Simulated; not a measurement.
# CrO2: energy against volume, part 3 of 4

The task, for CrO2: follow energy and moments against volume.

DFT PBE, scalar-relativistic, plane waves, PAW.

## Step 6: V/V0 = 1.04, start: antiferromagnetic, doubled cell, propagation vector (0, 0, 1/2)

input.yaml

```yaml
crystal:
  lattice:
    - [2.9318014536, 0.0, 0.0]
    - [-1.4659007268, 2.5390145377, 0.0]
    - [0.0, 0.0, 10.826879387]
  atoms:
    - { symbol: Cr, position: [1.0, 0.0, 1.0], spin: 3.0 }
    - { symbol: O, position: [0.3333333333, 0.6666666667, 0.0887134882] }
    - { symbol: O, position: [0.6666666667, 0.3333333333, 0.4112865118] }
    - { symbol: Cr, position: [1.0, 0.0, 0.5], spin: -3.0 }
    - { symbol: O, position: [0.3333333333, 0.6666666667, 0.5887134882] }
    - { symbol: O, position: [0.6666666667, 0.3333333333, 0.9112865118] }
basis:
  ecutwfc: 420
kpoints:
  mp_grid: { grid: [18, 18, 4] }
hamiltonian:
  xc: pbe
scf:
  occupations: { method: gaussian, width: 0.1 }
  lower_state_search: "off"
output:
  forces: true
  stress: true
  eigenvalues: true
  populations: true
  write_density: true
  write_potential: true
  elf: true
  volumetric_format: npy
magnetization:
  spin_polarized: true
```

On the command line:

```sh
dft run input.yaml --threads 1 --pin off --max-ram 2560MiB --backend cpu --events-out ev --progress --plain --runs-dir out
```

Log:

```text
Warning: RAYON_NUM_THREADS=1 ignored (pool sized by the plan → 1); use --threads N
Engine: dft, aarch64-unknown-linux-gnu
Pseudopotentials: kind: paw
Pseudopotential: Cr, paw, valence charge 14, recommended cutoff 420 eV (normal), Cr.paw
Pseudopotential: O, paw, valence charge 6, recommended cutoff 420 eV (normal), O.paw
Functional definition: PBE
  parameter kappa = 0.804
  parameter beta = 0.06672455060314922
  exchange = pbe_x(kappa = kappa, mu = beta*pi^2/3)
  correlation = pbe_c(beta = beta)
Crystal: 6 atoms, lattice volume = 80.594 Å³
Basis set: ecut = 420 eV, 1561 PW (Γ), exchange–correlation on 40×40×150 points (8 copies of the dense FFT grid, shifted against one another)
Bands: 35, of which v1, the nominal top of the filled ones, is band 26 counted from 1 (25 counted from 0)
Symmetry: 12 space group operations
Space group: P-3m1 (ITA 164), of the structure as read, at distance tolerance 4.3e-5 Å
Magnetic group: BNS 164.90 (UNI 1320), of the structure as read, at distance tolerance 4.3e-5 Å
k-points: 138 of 1296
Non-local potential: Cr, projectors of the file, l = 0: 3, l = 1: 2, l = 2: 3, l = 3: 1
Non-local potential: O, projectors of the file, l = 0: 2, l = 1: 2, l = 2: 1
PAW form: soft (Blöchl's): semilocal exchange-correlation on the pseudo side does not see the compensation charge
PAW one-centre angular grid: Cr, 590 points (default); XC on 64 Gauss nodes
PAW one-centre angular grid: O, 110 points (default); XC on 64 Gauss nodes
Initial density: superposition of atomic densities (chi_scale 0.1, normalization cell, long waves kept (reshape's long-wave potential 0.23 eV rms))
Starting moments: Σ|m| = 6 μB on 2 of 6 sites
Starting magnetic order: antiferromagnet; a translation exchanges its spin sublattices: spin-degenerate at every k-point
Initial wavefunctions: pseudopotential atomic-orbital guess
Functional: x = pbe(κ = 0.804, μ = 0.2195149727645171), c = pbe(β = 0.06672455060314922)
the translation (0, 0, 0.5) carries every atom to within crystal.symmetry.tolerance of an atom of its element with the starting moment reversed, but both spin channels are solved: the dense FFT box has an odd point count along it
SCF iter   1: F=—  HF=-9025.548776 eV  |F-HF|=—  |Δ(HF+E_count)|=         —  Δρ=3.85e-2 (↑3.85e-2 ↓3.85e-2)  dr2=2.83e0  dr2_m=4.50e-1  M=0.000 μB ∫|m|=4.783 μB  β_m=0.30  ethr=3.10e-3  ⟨swp⟩=6.3  Hψ=39526  notcnv=0
preconditioner: auto → none  [metal: Δε(μ)=0.008 eV  Ē_g=10.216 eV  σ=0.100 eV  W_gap=0.04  n_scr=14 (ndim 8)  ℏωp=24.8 eV  f_vac=0.234  D(μ)=3.88/eV (n_scr^D=40)  sad-step TF]
SCF iter   2: F=—  HF=-9025.616204 eV  |F-HF|=—  |Δ(HF+E_count)|=   6.74e-2  Δρ=2.52e-2 (↑2.52e-2 ↓2.52e-2)  dr2=9.83e-1  dr2_m=2.69e-1  M=-0.000 μB ∫|m|=4.927 μB  β_m=0.30  ethr=3.10e-3  ⟨swp⟩=2.0  Hψ=14617  notcnv=0  defer=276
Mixer restart at iter 2: flushing history
spin-set hold released at iteration 2 (the charge has settled, or the pull on large starting moments outlasts its swing): the magnetisation degrees of freedom join the quasi-Newton model from the next iteration; the mixer history was flushed
SCF iter   3: F=—  HF=-9025.606306 eV  |F-HF|=—  |Δ(HF+E_count)|=   9.90e-3  Δρ=1.88e-2 (↑1.88e-2 ↓1.88e-2)  dr2=3.66e-1  dr2_m=1.49e-1  M=-0.000 μB ∫|m|=4.833 μB  β_m=0.50  ethr=1.89e-3  ⟨swp⟩=2.0  Hψ=14631  notcnv=0  defer=276
SCF iter   4: F=—  HF=-9026.035471 eV  |F-HF|=—  |Δ(HF+E_count)|=   4.29e-1  Δρ=2.71e-2 (↑2.71e-2 ↓2.71e-2)  dr2=2.29e0  dr2_m=2.05e-2  M=0.002 μB ∫|m|=4.915 μB  β_m=0.36  ethr=7.04e-4  ⟨swp⟩=2.7  Hψ=20629  notcnv=0  defer=276  recentre
SCF iter   5: F=—  HF=-9025.789099 eV  |F-HF|=—  |Δ(HF+E_count)|=   2.46e-1  Δρ=6.92e-3 (↑6.92e-3 ↓6.18e-3)  dr2=9.85e-2  dr2_m=1.31e-2  M=-0.017 μB ∫|m|=4.717 μB  β_m=0.41  ethr=7.04e-4  ⟨swp⟩=3.4  Hψ=19873  notcnv=0  defer=276
SCF iter   6: F=—  HF=-9025.842840 eV  |F-HF|=—  |Δ(HF+E_count)|=   5.37e-2  Δρ=1.92e-2 (↑1.82e-2 ↓1.92e-2)  dr2=2.55e0  dr2_m=1.21e-1  M=0.573 μB ∫|m|=4.678 μB  β_m=0.22  ethr=1.89e-4  ⟨swp⟩=2.1  Hψ=14792  notcnv=0  defer=276  recentre
SCF iter   7: F=—  HF=-9025.795432 eV  |F-HF|=—  |Δ(HF+E_count)|=   4.74e-2  Δρ=1.71e-3 (↑1.60e-3 ↓1.71e-3)  dr2=3.74e-3  dr2_m=1.58e-3  M=-0.019 μB ∫|m|=4.696 μB  β_m=0.40  ethr=1.89e-4  ⟨swp⟩=1.0  Hψ=9456  notcnv=0  defer=276
SCF iter   8: F=—  HF=-9025.796153 eV  |F-HF|=—  |Δ(HF+E_count)|=   7.21e-4  Δρ=1.33e-3 (↑1.33e-3 ↓8.68e-4)  dr2=5.78e-4  dr2_m=7.09e-4  M=0.005 μB ∫|m|=4.669 μB  β_m=0.70  ethr=7.19e-6  ⟨swp⟩=2.2  Hψ=15438  notcnv=0  defer=276
SCF iter   9: F=—  HF=-9025.797745 eV  |F-HF|=—  |Δ(HF+E_count)|=   1.59e-3  Δρ=1.91e-3 (↑1.14e-3 ↓1.91e-3)  dr2=9.33e-3  dr2_m=2.99e-4  M=-0.028 μB ∫|m|=4.646 μB  β_m=0.48  ethr=1.11e-6  ⟨swp⟩=2.5  Hψ=18186  notcnv=0  defer=276  recentre
SCF iter  10: F=—  HF=-9025.796525 eV  |F-HF|=—  |Δ(HF+E_count)|=   1.22e-3  Δρ=4.90e-4 (↑4.90e-4 ↓1.96e-4)  dr2=3.68e-4  dr2_m=6.13e-5  M=-0.005 μB ∫|m|=4.637 μB  β_m=0.57  ethr=1.11e-6  ⟨swp⟩=2.8  Hψ=20504  notcnv=0  defer=276
SCF iter  11: F=—  HF=-9025.796528 eV  |F-HF|=—  |Δ(HF+E_count)|=   3.21e-6  Δρ=1.84e-4 (↑1.60e-4 ↓1.84e-4)  dr2=1.80e-4  dr2_m=1.12e-5  M=0.005 μB ∫|m|=4.631 μB  β_m=0.63  ethr=7.08e-7  ⟨swp⟩=1.0  Hψ=9384  notcnv=0  defer=276
SCF iter  12: F=—  HF=-9025.796527 eV  |F-HF|=—  |Δ(HF+E_count)|=   1.60e-6  Δρ=6.10e-5 (↑4.13e-5 ↓6.10e-5)  dr2=9.12e-6  dr2_m=8.91e-7  M=0.001 μB ∫|m|=4.630 μB  β_m=0.56  ethr=3.45e-7  ⟨swp⟩=1.0  Hψ=9384  notcnv=0  defer=276
SCF iter  13: F=—  HF=-9025.796526 eV  |F-HF|=—  |Δ(HF+E_count)|=   9.85e-7  Δρ=1.29e-5 (↑1.15e-5 ↓1.29e-5)  dr2=1.05e-7  dr2_m=8.42e-8  M=0.000 μB ∫|m|=4.630 μB  β_m=0.57  ethr=1.75e-8  ⟨swp⟩=2.1  Hψ=11799  notcnv=0  defer=276
SCF iter  14: F=-9025.796526 eV  HF=-9025.796526 eV  |F-HF|=9.42e-9  |Δ(HF+E_count)|=   6.15e-8  Δρ=4.13e-6 (↑4.13e-6 ↓3.85e-6)  dr2=1.94e-9  dr2_m=1.10e-8  M=-0.000 μB ∫|m|=4.630 μB  ethr=1.92e-10  ⟨swp⟩=16.3  Hψ=62619  notcnv=0
SCF 1 converged in 14 iterations: F = -9025.796526 eV  dr2 = 1.94e-9
SCF converged after 14 iterations
Magnetization: -0.0000 μB (26.0000 up, 26.0000 down)
Absolute magnetization: 4.6296 μB (∫|ρ↑−ρ↓|, with the PAW one-centre terms)
Spin contamination: 2.0302 ħ² per cell (⟨S²⟩ above its minimum at these occupations)
Per-site moments (μB) at R_I (Å): [(1.7836539083038434, 0.8028075327839652), (-0.06858304879648781, 0.8028075327839652), (0.06858016932601271, 0.8028075327839652), (-1.7836554889675027, 0.8028075327839652), (0.06858016932601277, 0.8028075327839652), (-0.06858304879648786, 0.8028075327839652)]
Free energy (F): -9025.796526 eV
Harris-Foulkes:  -9025.796526 eV  (|F-HF|=9.42e-9)
Internal energy: -9025.777296 eV  (E = F + TS)
E sigma→0 (E₀):  -9025.786911 eV
Entropy (-TS):   -0.019230 eV (-3.205 meV/atom)
Fermi energy:    5.371456 eV
--- Per-component energies (eV) ---
  E_band       = -768.706716
  E_kinetic    = 1370.708334
  E_local      = -7473.840521  (includes V_loc(G=0)·N_el)
  E_nonlocal   = 345.764393
  E_hartree    = 3162.814726
  E_xc         = -570.113332
  E_vxc        = -726.947780  (∫ρ·V_xc dr)
  E_paw        = -3015.971656  (= ΣΔE_a)
  E_vpaw       = -610.029874  (= ΣTr[D̂ρ^β])
  E_aug_tail   = 0.010701  (compensation charges beyond the density's cutoff)
  E_ewald      = -2845.149940
  E_smearing   = -0.019230  (= −TS)
  E_closure    = 0.000000  (closes the sum)
  Σ components = -9025.796526   (vs F -9025.796526, Δ=0.00e0)
--- Forces (eV/Å), atoms counted from 1 ---
  atom   1  Cr     0.00000000     0.00000000     0.00000000
  atom   2  O      0.00000000    -0.00000000    -0.53421656
  atom   3  O      0.00000000     0.00000000     0.53420596
  atom   4  Cr     0.00000000     0.00000000     0.00000000
  atom   5  O      0.00000000    -0.00000000    -0.53420596
  atom   6  O      0.00000000     0.00000000     0.53421656
  max |Σ_I F_I| component: 1.85e-17 eV/Å
--- Stress (GPa, compression-positive) ---
       -7.003878       0.000000      -0.000000
        0.000000      -7.003878       0.000000
        0.000000       0.000000      -4.065471
  P = ⅓ Tr σ = -6.0244 GPa (-60.244 kbar)
--- Band table (eV; the first three rows and the last of 276) ---
  k-point 0 ↑: bands = ["-67.9724", "-65.6832", "-39.2786", "-39.1838", "-39.1838", "-36.9916", "-36.9677", "-36.9677", "-13.8370", "-13.7933", "-11.9829", "-11.8812", "-0.1419", "-0.0281", "-0.0281", "0.3679", "0.4362", "0.4362", "3.1995", "3.7011", "3.7614", "3.7614", "3.8605", "3.8605", "4.1348", "4.1348", "6.0488", "6.5576", "6.5576", "7.9752", "8.9223", "8.9223", "9.8325", "9.8325", "11.6406"]
  k-point 1 ↑: bands = ["-67.9724", "-65.6832", "-39.2786", "-39.1838", "-39.1838", "-36.9916", "-36.9677", "-36.9677", "-13.8360", "-13.7944", "-11.9817", "-11.8824", "-0.1296", "-0.0281", "-0.0281", "0.3489", "0.4363", "0.4363", "3.2675", "3.6349", "3.7615", "3.7615", "3.8606", "3.8606", "4.1348", "4.1348", "6.0515", "6.5576", "6.5576", "7.9761", "8.9224", "8.9224", "9.8326", "9.8326", "11.7766"]
  k-point 2 ↑: bands = ["-67.9724", "-65.6832", "-39.2786", "-39.1838", "-39.1838", "-36.9916", "-36.9677", "-36.9677", "-13.8349", "-13.7955", "-11.9804", "-11.8836", "-0.1166", "-0.0282", "-0.0282", "0.3290", "0.4362", "0.4362", "3.3826", "3.5204", "3.7615", "3.7615", "3.8605", "3.8605", "4.1348", "4.1348", "6.0541", "6.5576", "6.5576", "7.9770", "8.9222", "8.9222", "9.8324", "9.8324", "12.0868"]
  k-point 137 ↓: bands = ["-67.9452", "-65.6533", "-39.3290", "-39.3290", "-39.2366", "-37.1325", "-37.1325", "-36.9404", "-12.3698", "-12.3698", "-12.2884", "-12.2884", "-0.0698", "-0.0698", "0.3131", "0.3131", "0.7190", "0.8353", "2.2132", "2.2132", "2.4721", "2.4721", "2.6066", "2.6113", "4.3716", "5.5133", "5.5133", "6.7533", "7.6497", "7.6497", "8.1824", "8.1824", "9.2124", "9.2124", "17.7442"]
--- Löwdin populations: 6 sites ---
  site symbol       q [e]    m [muB]
     0     Cr     12.6927     2.1144
     1      O      6.5865    -0.0767
     2      O      6.5865     0.0767
     3     Cr     12.6927    -2.1144
     4      O      6.5865     0.0767
     5      O      6.5865    -0.0767
  spilling = 0.005166 (of n_electrons = 52.000000)
```

Run time: 66 s. Hardware: 1 thread of Arm Neoverse V2, shared host; peak memory 0.72 GiB.

By site:

```
atom  moment in the atom's sphere (μB)  Löwdin electrons
 Cr1                              1.78             12.69
  O2                             -0.07              6.59
  O3                              0.07              6.59
 Cr4                             -1.78             12.69
  O5                              0.07              6.59
  O6                             -0.07              6.59
```

The Löwdin counts miss 0.27 of the 52 electrons, which the atomic orbitals do not span, so they are no charges.

Density in a lattice plane of the grid's cell (edges 2.93 and 10.83 Å, at 0.000 of the third edge), which holds Cr.

Ten even steps from '0' (0.00 e/Å³) to '9' (22.59 e/Å³):
```
200000
000000
000000
000000
000000
000000
000000
000000
200000
930003
200000
000000
000000
000000
000000
000000
000000
000000
200000
930003
```
Columns run along the first of these edges and rows up along the second, over one cell in 6 and 20 even steps from the bottom left corner. Atoms in the plane (fractional): Cr at (0.00, 0.00), Cr at (0.00, 0.50).

ELF in the same plane.

Ten even steps from ' ' (0.00) to '@' (0.94):
```
##--::++::--
....++##++..
    --++--  
      ..    
            
      ..    
    --++--  
  ..++##++..
##==::==::==
@@##......##
##==::==::==
  ..++##++..
    --++--  
      ..    
            
      ..    
    --++--  
....++##++..
##--::++::--
@@##  ..  ##
```
Columns run along the first of these edges and rows up along the second, over one cell in 6 and 20 even steps from the bottom left corner. Atoms in the plane (fractional): Cr at (0.00, 0.00), Cr at (0.00, 0.50).

Both are smooth fields of the valence electrons: close to the nuclei they are not physical.

Spin density (up less down) in a lattice plane of the grid's cell (edges 2.93 and 10.83 Å, at 0.000 of the third edge), which holds Cr.

Ten even steps from '0' (-3.37 e/Å³) to '9' (3.56 e/Å³):
```
654445
444444
444444
444444
444444
444444
444444
444444
344444
034443
344444
444444
444444
444444
444444
444444
444444
444444
654445
964446
```
Columns run along the first of these edges and rows up along the second, over one cell in 6 and 20 even steps from the bottom left corner. Atoms in the plane (fractional): Cr at (0.00, 0.00), Cr at (0.00, 0.50).

The highest ELF values outside the cores: 0.86 beside O, off the lines to its neighbours, 0.6 Å from O; 0.83 in the shell around O, 0.7 Å from O.

Result: -1504.2978 eV/atom at zero smearing, pressure -6.02 GPa, largest force 0.534 eV/Å and no gap on the mesh. Site moments in spheres: Cr +1.78, O -0.07 (×2), O +0.07 (×2), Cr -1.78 μB; cell moment 0.00 μB.

## Step 7: V/V0 = 1.1, start: antiferromagnetic, doubled cell, propagation vector (0, 0, 1/2)

Changes to input.yaml since step 6:

```diff
@@ -2,5 +2,5 @@
   lattice:
-    - [2.9318014536, 0.0, 0.0]
-    - [-1.4659007268, 2.5390145377, 0.0]
-    - [0.0, 0.0, 10.826879387]
+    - [2.9871314737, 0.0, 0.0]
+    - [-1.4935657369, 2.5869317407, 0.0]
+    - [0.0, 0.0, 11.0312081806]
   atoms:
```

On the command line:

```sh
dft run input.yaml --threads 1 --pin off --max-ram 2560MiB --backend cpu --events-out ev --progress --plain --runs-dir out
```

Log:

```text
[... 47 lines left out ...]
SCF 1 converged in 16 iterations: F = -9025.516327 eV  dr2 = 9.99e-8
SCF converged after 16 iterations
Magnetization: 0.0001 μB (26.0001 up, 25.9999 down)
Absolute magnetization: 4.8501 μB (∫|ρ↑−ρ↓|, with the PAW one-centre terms)
Spin contamination: 2.0564 ħ² per cell (⟨S²⟩ above its minimum at these occupations)
Per-site moments (μB) at R_I (Å): [(1.8461488260830419, 0.8179584076397277), (-0.09444701448769431, 0.8179584076397278), (0.09445904991520176, 0.8179584076397278), (-1.8460791761410242, 0.8179584076397278), (0.09445904991520192, 0.8179584076397279), (-0.09444701448769446, 0.8179584076397277)]
Free energy (F): -9025.516327 eV
Harris-Foulkes:  -9025.516327 eV  (|F-HF|=9.69e-8)
Internal energy: -9025.496096 eV  (E = F + TS)
E sigma→0 (E₀):  -9025.506211 eV
Entropy (-TS):   -0.020231 eV (-3.372 meV/atom)
Fermi energy:    4.590221 eV
--- Per-component energies (eV) ---
  E_band       = -797.644283
  E_kinetic    = 1364.336734
  E_local      = -7544.317404  (includes V_loc(G=0)·N_el)
  E_nonlocal   = 344.916637
  E_hartree    = 3185.284429
  E_xc         = -568.360891
  E_vxc        = -724.518580  (∫ρ·V_xc dr)
  E_paw        = -3014.916340  (= ΣΔE_a)
  E_vpaw       = -608.646138  (= ΣTr[D̂ρ^β])
  E_aug_tail   = 0.010553  (compensation charges beyond the density's cutoff)
  E_ewald      = -2792.449815
  E_smearing   = -0.020231  (= −TS)
  E_closure    = -0.000000  (closes the sum)
  Σ components = -9025.516327   (vs F -9025.516327, Δ=0.00e0)
--- Forces (eV/Å), atoms counted from 1 ---
  atom   1  Cr     0.00000000     0.00000000     0.00000000
  atom   2  O     -0.00000000     0.00000000    -1.18783880
  atom   3  O      0.00000000    -0.00000000     1.18802554
  atom   4  Cr     0.00000000     0.00000000     0.00000000
  atom   5  O     -0.00000000     0.00000000    -1.18802554
  atom   6  O      0.00000000    -0.00000000     1.18783880
  max |Σ_I F_I| component: 1.85e-17 eV/Å
--- Stress (GPa, compression-positive) ---
      -14.964010       0.000000       0.000000
        0.000000     -14.964010      -0.000000
        0.000000      -0.000000      -8.778232
  P = ⅓ Tr σ = -12.9021 GPa (-129.021 kbar)
--- Band table (eV; the first three rows and the last of 276) ---
  k-point 0 ↑: bands = ["-68.6960", "-66.3529", "-39.9973", "-39.9074", "-39.9074", "-37.6490", "-37.6403", "-37.6403", "-14.1894", "-14.1028", "-12.5252", "-12.3767", "-0.5082", "-0.3909", "-0.3909", "-0.0351", "0.0652", "0.0652", "2.6871", "3.1284", "3.1284", "3.1581", "3.2680", "3.2680", "3.4347", "3.4347", "5.2101", "5.9089", "5.9089", "7.1723", "7.9454", "7.9454", "8.8714", "8.8714", "10.7282"]
  k-point 1 ↑: bands = ["-68.6960", "-66.3529", "-39.9973", "-39.9074", "-39.9074", "-37.6490", "-37.6403", "-37.6403", "-14.1890", "-14.1033", "-12.5246", "-12.3772", "-0.4981", "-0.3909", "-0.3909", "-0.0508", "0.0652", "0.0652", "2.7439", "3.1018", "3.1285", "3.1285", "3.2681", "3.2681", "3.4347", "3.4347", "5.2122", "5.9089", "5.9089", "7.1730", "7.9455", "7.9455", "8.8714", "8.8714", "10.8585"]
  k-point 2 ↑: bands = ["-68.6960", "-66.3529", "-39.9973", "-39.9074", "-39.9074", "-37.6490", "-37.6403", "-37.6403", "-14.1887", "-14.1037", "-12.5240", "-12.3778", "-0.4871", "-0.3909", "-0.3909", "-0.0671", "0.0652", "0.0652", "2.8293", "3.0169", "3.1285", "3.1285", "3.2680", "3.2680", "3.4347", "3.4347", "5.2144", "5.9089", "5.9089", "7.1737", "7.9456", "7.9456", "8.8715", "8.8715", "11.1464"]
  k-point 137 ↓: bands = ["-68.6754", "-66.3303", "-40.0224", "-40.0224", "-39.9648", "-37.7716", "-37.7716", "-37.6091", "-12.8663", "-12.8663", "-12.7350", "-12.7350", "-0.4347", "-0.4347", "-0.0761", "-0.0761", "0.2656", "0.3537", "1.7030", "1.7030", "1.9420", "1.9420", "2.0391", "2.0818", "3.6492", "4.7186", "4.7186", "6.0874", "6.8914", "6.8914", "7.2317", "7.2317", "8.2783", "8.2783", "16.8558"]
--- Löwdin populations: 6 sites ---
  site symbol       q [e]    m [muB]
     0     Cr     12.6798     2.1736
     1      O      6.5916    -0.1074
     2      O      6.5916     0.1074
     3     Cr     12.6797    -2.1735
     4      O      6.5916     0.1074
     5      O      6.5916    -0.1074
  spilling = 0.005267 (of n_electrons = 52.000000)
```

Wall time 72 s (1 thread of Arm Neoverse V2, shared host); peak memory 0.74 GiB.

Site by site:

```
atom  moment in the atom's sphere (μB)  Löwdin electrons
 Cr1                              1.85             12.68
  O2                             -0.09              6.59
  O3                              0.09              6.59
 Cr4                             -1.85             12.68
  O5                              0.09              6.59
  O6                             -0.09              6.59
```

The Löwdin counts miss 0.27 of the 52 electrons, which the atomic orbitals do not span, so they are no charges.

Density in a lattice plane of the grid's cell (edges 2.99 and 11.03 Å, at 0.000 of the third edge), which holds Cr.

Ten even steps from ' ' (0.00 e/Å³) to '@' (22.59 e/Å³):
```
::          
            
            
            
            
            
            
            
::          
@@--      --
::          
            
            
            
            
            
            
            
::          
@@--      --
```
Columns run along the first of these edges and rows up along the second, over one cell in 6 and 20 even steps from the bottom left corner. Atoms in the plane (fractional): Cr at (0.00, 0.00), Cr at (0.00, 0.50).

ELF in the same plane.

Values, 12 rows by 6 columns:
```
0.21 0.12 0.46 0.66 0.46 0.12
0.02 0.05 0.24 0.38 0.24 0.05
0.00 0.00 0.00 0.00 0.00 0.00
0.02 0.05 0.24 0.38 0.24 0.05
0.21 0.12 0.46 0.66 0.46 0.12
0.94 0.75 0.09 0.11 0.09 0.75
0.21 0.12 0.46 0.66 0.46 0.12
0.02 0.05 0.24 0.38 0.24 0.05
0.00 0.00 0.00 0.00 0.00 0.00
0.02 0.05 0.24 0.38 0.24 0.05
0.21 0.12 0.46 0.66 0.46 0.12
0.94 0.75 0.09 0.11 0.09 0.75
```
Columns run along the first of these edges and rows up along the second, over one cell in 6 and 12 even steps from the bottom left corner. Atoms in the plane (fractional): Cr at (0.00, 0.00), Cr at (0.00, 0.50).

Both are smooth fields of the valence electrons: close to the nuclei they are not physical.

Spin density (up less down) in a lattice plane of the grid's cell (edges 2.99 and 11.03 Å, at 0.000 of the third edge), which holds Cr.

Values in e/Å³, 12 rows by 6 columns:
```
 0.20  0.08  0.01 -0.01  0.01  0.08
 0.00  0.00  0.00  0.00  0.00  0.00
 0.00  0.00  0.00  0.00  0.00  0.00
 0.00  0.00  0.00  0.00  0.00  0.00
-0.20 -0.08 -0.01  0.01 -0.01 -0.08
-3.64 -1.13 -0.08 -0.01 -0.08 -1.13
-0.20 -0.08 -0.01  0.01 -0.01 -0.08
 0.00  0.00  0.00  0.00  0.00  0.00
 0.00  0.00  0.00  0.00  0.00  0.00
 0.00  0.00  0.00  0.00  0.00  0.00
 0.20  0.08  0.01 -0.01  0.01  0.08
 3.64  1.13  0.08  0.01  0.08  1.13
```
Columns run along the first of these edges and rows up along the second, over one cell in 6 and 12 even steps from the bottom left corner. Atoms in the plane (fractional): Cr at (0.00, 0.00), Cr at (0.00, 0.50).

Maxima of ELF outside the ion cores: 0.87 beside O, off the lines to its neighbours, 0.6 Å from O.

Read-out: -1504.2510 eV/atom at zero smearing, pressure -12.90 GPa, largest force 1.188 eV/Å and no gap on the mesh. Site moments in spheres: Cr +1.85, O -0.09 (×2), O +0.09 (×2), Cr -1.85 μB; cell moment 0.00 μB.

(Part 3 of 4 ends here.)
